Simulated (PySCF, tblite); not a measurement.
# C₆H₁₀BBrO: geometry, infrared bands and NMR shifts

What infrared bands and NMR shifts should C₆H₁₀BBrO (`CCOBCC#CCBr`) show?

The runs use tblite 0.8.0 and PySCF 2.14.0, with density-fitted response routines of our own; the level of theory stands in each step. All values are computed, except where a source is named. Atoms count from 0, in the outputs and in this text.

### 1 The molecule as given

19 atoms, charge 0, multiplicity 1; geometry from: force field or distance geometry start.

Bonds of the start (Å): C0–C1 1.51, C1–O2 1.41, O2–B3 1.47, B3–C4 1.60, C4–C5 1.46, C5–C6 1.21, C6–C7 1.46, C7–Br8 1.94, C0–H9 1.12, C0–H10 1.11, C0–H11 1.11, C1–H12 1.10, C1–H13 1.13, B3–H14 1.17, C4–H15 1.11, C4–H16 1.10, C7–H17 1.11, C7–H18 1.10.

### 2 Geometry optimisation with GFN2-xTB

What the job is given:

```
{"job": {"kind": "relax", "xc": "GFN2-xTB", "basis": "xTB"}, "charge": 0, "multiplicity": 1}
C     -3.288100    -0.752900     0.278900
C     -1.940500    -0.240900    -0.184800
O     -1.774900     1.093000     0.233200
B     -0.465000     1.584900    -0.222300
C      0.797600     1.448000     0.749800
C      1.795300     0.583200     0.115500
C      2.622500    -0.129900    -0.400500
C      3.620700    -1.000600    -1.019600
Br     2.718600    -2.340400    -2.096900
H     -4.106200    -0.136900    -0.171800
H     -3.377200    -0.691300     1.384500
H     -3.433300    -1.810500    -0.031300
H     -1.894800    -0.337600    -1.276300
H     -1.153200    -0.898500     0.285800
H     -0.350700     2.079600    -1.279600
H      1.231300     2.456500     0.928300
H      0.491900     1.014200     1.717200
H      4.213200    -1.513700    -0.237700
H      4.283100    -0.397000    -1.663600
```

Started as:

```console
$ OMP_NUM_THREADS=1 python probes_run.py task.json out
```

One launch serves the whole session: the jobs run in the order shown.

The log of the run:

```text
step      E/eV     max force
  0    -741.93883    2.608
  1    -742.12665    1.439
  2    -742.16014    2.789
  3    -742.19685    1.756
  4    -742.21830    0.427
  5    -742.22678    0.277
  6    -742.23697    0.216
  7    -742.24327    0.222
  8    -742.25325    0.220
  9    -742.26087    0.214
 10    -742.26960    0.266
 11    -742.28125    0.276
 12    -742.29963    0.399
 13    -742.32487    0.486
 14    -742.35475    0.470
 15    -742.38446    0.330
 16    -742.40669    0.311
 17    -742.42452    0.355
 18    -742.44515    0.466
 19    -742.46900    0.479
 20    -742.49399    0.676
 21    -742.52609    0.559
 22    -742.58946    0.588
 23    -742.63236    0.597
 24    -742.70613    0.600
 25    -742.73592    0.466
 26    -742.75674    0.484
 27    -742.77567    0.360
 28    -742.80176    0.275
 29    -742.82326    0.357
 30    -742.83965    0.361
 31    -742.85750    0.338
 32    -742.88086    0.366
 33    -742.90739    0.421
 34    -742.92533    0.327
 35    -742.93710    0.207
 36    -742.94925    0.243
 37    -742.96250    0.292
 38    -742.97411    0.327
 39    -742.98321    0.243
 40    -742.99162    0.224
 41    -742.99927    0.196
 42    -743.00563    0.210
 43    -743.01092    0.195
 44    -743.01646    0.180
 45    -743.02260    0.223
 46    -743.02794    0.234
 47    -743.03156    0.149
 48    -743.03438    0.116
 49    -743.03714    0.107
 50    -743.03975    0.136
 51    -743.04207    0.145
 52    -743.04426    0.141
 53    -743.04653    0.134
 54    -743.04877    0.118
 55    -743.05051    0.101
 56    -743.05170    0.077
 57    -743.05264    0.069
 58    -743.05357    0.083
 59    -743.05466    0.085
 60    -743.05587    0.068
 61    -743.05709    0.080
 62    -743.05818    0.072
 63    -743.05917    0.071
 64    -743.06025    0.091
 65    -743.06154    0.100
 66    -743.06318    0.103
 67    -743.06525    0.103
 68    -743.06766    0.119
 69    -743.07001    0.129
 70    -743.07193    0.080
 71    -743.07316    0.074
 72    -743.07395    0.058
 73    -743.07464    0.080
 74    -743.07540    0.096
 75    -743.07626    0.073
 76    -743.07746    0.073
 77    -743.07809    0.085
 78    -743.07967    0.089
 79    -743.08063    0.060
 80    -743.08114    0.043
 81    -743.08140    0.043
 82    -743.08162    0.041
 83    -743.08183    0.031
 84    -743.08205    0.030
 85    -743.08222    0.028
 86    -743.08239    0.032
 87    -743.08259    0.034
 88    -743.08278    0.031
 89    -743.08297    0.036
 90    -743.08318    0.031
 91    -743.08340    0.027
 92    -743.08358    0.028
 93    -743.08371    0.031
 94    -743.08385    0.030
 95    -743.08402    0.027
 96    -743.08420    0.026
 97    -743.08434    0.023
 98    -743.08443    0.018
 99    -743.08454    0.020
100    -743.08473    0.028
101    -743.08507    0.045
102    -743.08550    0.059
103    -743.08592    0.054
104    -743.08632    0.052
105    -743.08689    0.062
106    -743.08781    0.084
107    -743.08891    0.181
108    -743.08967    0.227
109    -743.09051    0.068
110    -743.09107    0.057
111    -743.09159    0.066
112    -743.09246    0.059
113    -743.09312    0.042
114    -743.09342    0.031
115    -743.09358    0.028
116    -743.09381    0.034
117    -743.09421    0.037
118    -743.09466    0.040
119    -743.09506    0.049
120    -743.09545    0.063
121    -743.09601    0.070
122    -743.09683    0.069
123    -743.09772    0.066
124    -743.09837    0.058
125    -743.09880    0.052
126    -743.09922    0.046
127    -743.09987    0.068
128    -743.10070    0.076
129    -743.10115    0.057
130    -743.10138    0.030
131    -743.10157    0.032
132    -743.10179    0.038
133    -743.10203    0.044
134    -743.10226    0.033
135    -743.10248    0.030
136    -743.10269    0.045
137    -743.10299    0.044
138    -743.10364    0.057
139    -743.10427    0.056
140    -743.10539    0.075
141    -743.10678    0.091
142    -743.10817    0.091
143    -743.10877    0.140
144    -743.11013    0.081
145    -743.11100    0.065
146    -743.11192    0.043
147    -743.11248    0.054
148    -743.11272    0.045
149    -743.11289    0.025
150    -743.11299    0.016
151    -743.11304    0.017
152    -743.11306    0.021
153    -743.11309    0.009
```

Hardware: 1 thread of Arm Neoverse V2, shared host.

Step by step: (not every step is listed)

```csv
step,energy from step 0 (eV),largest force (eV/Å)
0,0.0000,2.6075
1,-0.1878,1.4390
2,-0.2213,2.7889
3,-0.2580,1.7560
4,-0.2795,0.4271
5,-0.2879,0.2775
6,-0.2981,0.2164
7,-0.3044,0.2216
8,-0.3144,0.2196
22,-0.6506,0.5882
36,-1.0104,0.2427
50,-1.1009,0.1360
64,-1.1214,0.0908
78,-1.1408,0.0887
92,-1.1447,0.0281
106,-1.1490,0.0842
120,-1.1566,0.0625
134,-1.1634,0.0325
148,-1.1739,0.0455
149,-1.1741,0.0250
150,-1.1742,0.0161
151,-1.1742,0.0170
152,-1.1742,0.0210
153,-1.1743,0.0092
```

Distances of close pairs at the start and the end, largest changes first:

```csv
bond,before (Å),after (Å),change (Å)
O2–B3,1.471,1.316,-0.156
C7–Br8,1.942,1.997,+0.056
C1–H13,1.129,1.095,-0.034
C0–H9,1.119,1.087,-0.032
C6–C7,1.462,1.433,-0.029
C0–H11,1.112,1.086,-0.025
C0–H10,1.111,1.088,-0.023
C4–C5,1.465,1.443,-0.022
```

The final coordinates are the input of the step that follows.

### 3 Harmonic vibrations with GFN2-xTB

What the job is given:

```
{"job": {"kind": "ir", "xc": "GFN2-xTB", "basis": "xTB"}, "charge": 0, "multiplicity": 1}
C     -2.555156    -0.839074     0.289240
C     -1.455872    -0.361918    -0.652405
O     -1.488353     1.047779    -0.765350
B     -0.697530     1.928321    -0.190236
C      0.539593     1.589874     0.799723
C      1.442024     0.606440     0.252042
C      2.220834    -0.185919    -0.207505
C      3.035696    -1.194411    -0.817653
Br     1.939805    -2.376404    -1.996747
H     -3.525591    -0.498518    -0.063406
H     -2.392529    -0.442857     1.289495
H     -2.554474    -1.924558     0.333516
H     -1.620672    -0.762288    -1.658137
H     -0.477799    -0.699121    -0.294851
H     -0.960194     3.048513    -0.430049
H      1.108184     2.494424     1.024368
H      0.148206     1.208888     1.749133
H      3.485868    -1.863144    -0.083525
H      3.798157    -0.766776    -1.468916
```

The log of the run:

```text
mode    cm-1     km/mol
  1      19.1      4.19
  2      25.8      0.73
  3      30.9      1.54
  4      49.8      0.08
  5     118.9      1.55
  6     181.3      1.60
  7     207.6      7.82
  8     229.2      0.16
  9     247.6      3.11
 10     282.2      1.52
 11     320.3      5.99
 12     382.9     12.01
 13     452.1      7.60
 14     536.1      4.09
 15     558.1      1.14
 16     701.7      8.07
 17     753.7     15.47
 18     834.0     53.10
 19     836.3      6.88
 20     853.4      5.04
 21     866.5     22.63
 22     899.9     42.24
 23    1037.2      9.70
 24    1091.6      8.85
 25    1100.1      5.16
 26    1122.2     36.51
 27    1128.4     52.45
 28    1155.6     24.77
 29    1182.9     39.30
 30    1201.4     50.39
 31    1246.8     21.96
 32    1255.2     53.84
 33    1318.5     43.22
 34    1382.3    219.56
 35    1402.6     31.29
 36    1403.6      1.49
 37    1441.4      2.41
 38    1475.0      0.69
 39    1480.0      3.79
 40    1494.8      2.40
 41    2376.0    140.61
 42    2593.2    193.50
 43    2932.0     26.52
 44    2938.7     21.81
 45    2949.9     25.49
 46    2971.6      3.69
 47    2976.7     14.62
 48    2976.9     32.44
 49    3033.7     27.91
 50    3046.1     20.70
 51    3051.4     22.34
```

Hardware: 1 thread of Arm Neoverse V2, shared host.

Which atoms move in the most intense modes:

```csv
cm⁻¹,km/mol,atoms
834,53.1,"C4 18 %, C7 14 %, H14 13 %, B3 12 %"
1128,52.5,"H16 21 %, H14 14 %, H17 12 %, H18 11 %"
1201,50.4,"H15 25 %, H18 21 %, H17 20 %, C7 13 %"
1255,53.8,"C4 29 %, C6 14 %, C5 13 %, C7 10 %"
1318,43.2,"H13 40 %, H12 26 %, C1 19 %"
1382,219.6,"B3 39 %, O2 29 %"
2376,140.6,"C5 49 %, C6 49 %"
2593,193.5,H14 92 %
```

### 4 NMR shieldings: PBE0/pcSseg-1

Settings changed since step 3:

```diff
@@ -1,2 +1,2 @@
-{"job": {"kind": "ir", "xc": "GFN2-xTB", "basis": "xTB"}, "charge": 0, "multiplicity": 1}
+{"job": {"kind": "nmr", "xc": "PBE0", "basis": "pcSseg-1"}, "charge": 0, "multiplicity": 1}
 C     -2.555156    -0.839074     0.289240
```

Method: GIAO PBE0/pcSseg-1 NMR shielding, non-relativistic, gas phase.

The log of the run:

```text
coarse grid: 73496 points
cycle   1  E = -2907.7526375401  dE = -1.446e-01  |g| = 9.256e-01  |ddm| = 4.358e+00
cycle   2  E = -2907.6740234582  dE =  7.861e-02  |g| = 9.838e-01  |ddm| = 1.408e+00
cycle   3  E = -2907.8305234681  dE = -1.565e-01  |g| = 3.062e-01  |ddm| = 9.664e-01
cycle   4  E = -2907.8461199352  dE = -1.560e-02  |g| = 6.216e-02  |ddm| = 2.286e-01
cycle   5  E = -2907.8467190761  dE = -5.991e-04  |g| = 2.747e-02  |ddm| = 7.061e-02
cycle   6  E = -2907.8468718908  dE = -1.528e-04  |g| = 1.165e-02  |ddm| = 2.736e-02
cycle   7  E = -2907.8469053127  dE = -3.342e-05  |g| = 1.201e-03  |ddm| = 1.038e-02
cycle   8  E = -2907.8469056412  dE = -3.285e-07  |g| = 3.605e-04  |ddm| = 1.655e-03
final grid: 156464 points
cycle   9  E = -2907.8469484546  dE = -4.428e-08  |g| = 4.144e-04  |ddm| = 2.958e-03
cycle  10  E = -2907.8469484387  dE =  1.591e-08  |g| = 4.937e-04  |ddm| = 8.389e-04
cycle  11  E = -2907.8469484957  dE = -5.696e-08  |g| = 6.342e-05  |ddm| = 4.526e-04
cycle  12  E = -2907.8469484964  dE = -7.408e-10  |g| = 1.036e-05  |ddm| = 5.162e-05
converged SCF energy = -2907.8469484964

GIAO shielding tensors (ppm)
atom      isotropic    diamagn.    paramagn.     s11        s22        s33       span
  0 C      166.107     248.400     -82.293    147.288    165.986    185.048     37.759
  1 C      118.711     248.487    -129.776     87.926    107.050    161.157     73.231
  2 O      107.769     392.425    -284.656    -80.858     63.160    341.004    421.863
  3 B       58.247     191.348    -133.101     26.726     48.148     99.866     73.141
  4 C      176.262     255.498     -79.236    164.205    172.605    191.978     27.773
  5 C       88.723     264.777    -176.054      7.696     22.516    235.959    228.263
  6 C      103.399     265.811    -162.413     14.138     27.692    268.366    254.228
  7 C      151.809     254.066    -102.257    126.364    150.132    178.929     52.565
  8 Br    2105.946    3125.875   -1019.929   1411.819   1859.411   3046.608   1634.790
  9 H       30.022      27.830       2.192     26.312     27.706     36.048      9.736
 10 H       30.622      31.027      -0.405     26.524     30.002     35.340      8.816
 11 H       30.544      29.364       1.179     26.459     28.333     36.838     10.379
 12 H       27.308      30.737      -3.429     24.764     26.131     31.028      6.264
 13 H       26.267      34.470      -8.203     20.411     25.857     32.532     12.121
 14 H       26.555      28.970      -2.415     24.173     26.396     29.096      4.923
 15 H       29.312      28.116       1.196     24.061     27.623     36.254     12.194
 16 H       29.951      31.427      -1.476     26.310     27.937     35.608      9.298
 17 H       27.391      29.951      -2.560     20.345     26.813     35.014     14.669
 18 H       27.394      29.000      -1.606     20.286     26.815     35.081     14.795
```

Wall time 51 s (1 thread of Arm Neoverse V2, shared host); peak memory 1.1 GiB.

The references, computed at this level on geometries of the same kind, shield at (ppm): 1H TMS 31.72, 13C TMS 186.9, 17O H2O 336.1, 11B BF3·OEt2 100.1, 79Br HBr 2622. Their shielding less the atom's gives the shift. The references are single molecules in the gas phase, so shifts against H2O, NH3, PH3, H3PO4 or CFCl3 are not on the usual liquid scales and can be off by tens of ppm. Atoms listed in one row are averaged.

```csv
atoms,environment,σ (ppm),δ (ppm),δ scaled to CDCl3
C5,alkyne carbon,88.7,98.2,93.9
C6,alkyne carbon,103.4,83.5,79.6
C1,sp3 CH2 bonded to O,118.7,68.2,64.7
C7,propargylic sp3 CH2 bonded to Br,151.8,35.1,17.5
C0,methyl carbon,166.1,20.8,18.4
C4,propargylic sp3 CH2 bonded to B,176.3,10.7,8.5
H14,"hydrogen on a boron bonded to C, O",26.56,5.16,–
"H12, H13",hydrogen on an sp3 CH2 bonded to O,26.79,4.93,4.75
"H17, H18",hydrogen on a propargylic sp3 CH2 bonded to Br,27.39,4.32,4.18
"H15, H16",hydrogen on a propargylic sp3 CH2 bonded to B,29.63,2.09,2.07
"H9, H10, H11",hydrogen on a methyl carbon,30.40,1.32,1.35
O2,"oxygen bonded to C, B",107.8,228.3,–
B3,"boron bonded to C, O, H",58.2,41.8,–
Br8,bromine bonded to C,2106,516,–
```

The scaled column applies a straight-line fit of computed shieldings to shifts measured in CDCl3, with any fitted terms for Cl, Br or S neighbours (root-mean-square error 0.16 ppm for H, 1.9 ppm for C).

Charges from the same density, by scheme (e):

```csv
atoms,Mulliken,IAO,Hirshfeld,ESP fit
C0,-0.30,-0.43,-0.12,-0.49
C1,0.00,-0.04,0.02,0.46
O2,-0.46,-0.34,-0.14,-0.54
B3,0.43,0.28,0.20,0.63
C4,-0.37,-0.45,-0.13,-0.58
C5,-0.06,-0.01,-0.03,-0.01
C6,-0.14,-0.10,-0.08,0.04
C7,-0.22,-0.29,-0.03,-0.56
Br8,-0.19,-0.09,-0.06,-0.10
```

Mayer bond orders: C0–C1 1.07, C1–O2 0.85, O2–B3 1.33, B3–C4 0.87, C4–C5 1.15, C5–C6 2.53, C6–C7 1.13, C7–Br8 1.02.

### 5 Outcome

| quantity | value |
| --- | --- |
| strongest single infrared mode (GFN2-xTB) | 1382 cm⁻¹, 220 km/mol |
| zero-point energy (GFN2-xTB) | 91.7 kcal/mol |
| 13C shifts against TMS (PBE0/pcSseg-1) | 98.2, 83.5, 68.2, 35.1, 20.8, 10.7 ppm |
| 1H shifts against TMS (PBE0/pcSseg-1, means over atoms taken as alike) | 5.16, 4.93, 4.32, 2.09, 1.32 ppm |
| 17O shifts against H2O (PBE0/pcSseg-1) | 228.3 ppm |
| 11B shifts against BF3·OEt2 (PBE0/pcSseg-1) | 41.8 ppm |
| 79Br shifts against HBr (PBE0/pcSseg-1) | 516 ppm |

What this shows: The optimisation took 153 steps and gained 1.174 eV; among the close pairs (by a distance rule), O2–B3 changed most, from 1.471 to 1.316 Å. All 51 modes are real, so the xTB geometry is a minimum. GFN2-xTB is a fitted tight-binding method: band positions and strengths are rough. Its intensities can rank the bands wrongly. C7 stands next to heavy halogen, whose spin-orbit shielding this run leaves out, so the computed shift lies too far downfield, most of all for carbon beside Br or I. At PBE0/pcSseg-1: The widest tensor belongs to Br8: span 1635 ppm, with a paramagnetic part of -1020 ppm. Spin-orbit coupling is left out, which matters for shieldings and couplings at and beside the heavy atoms.
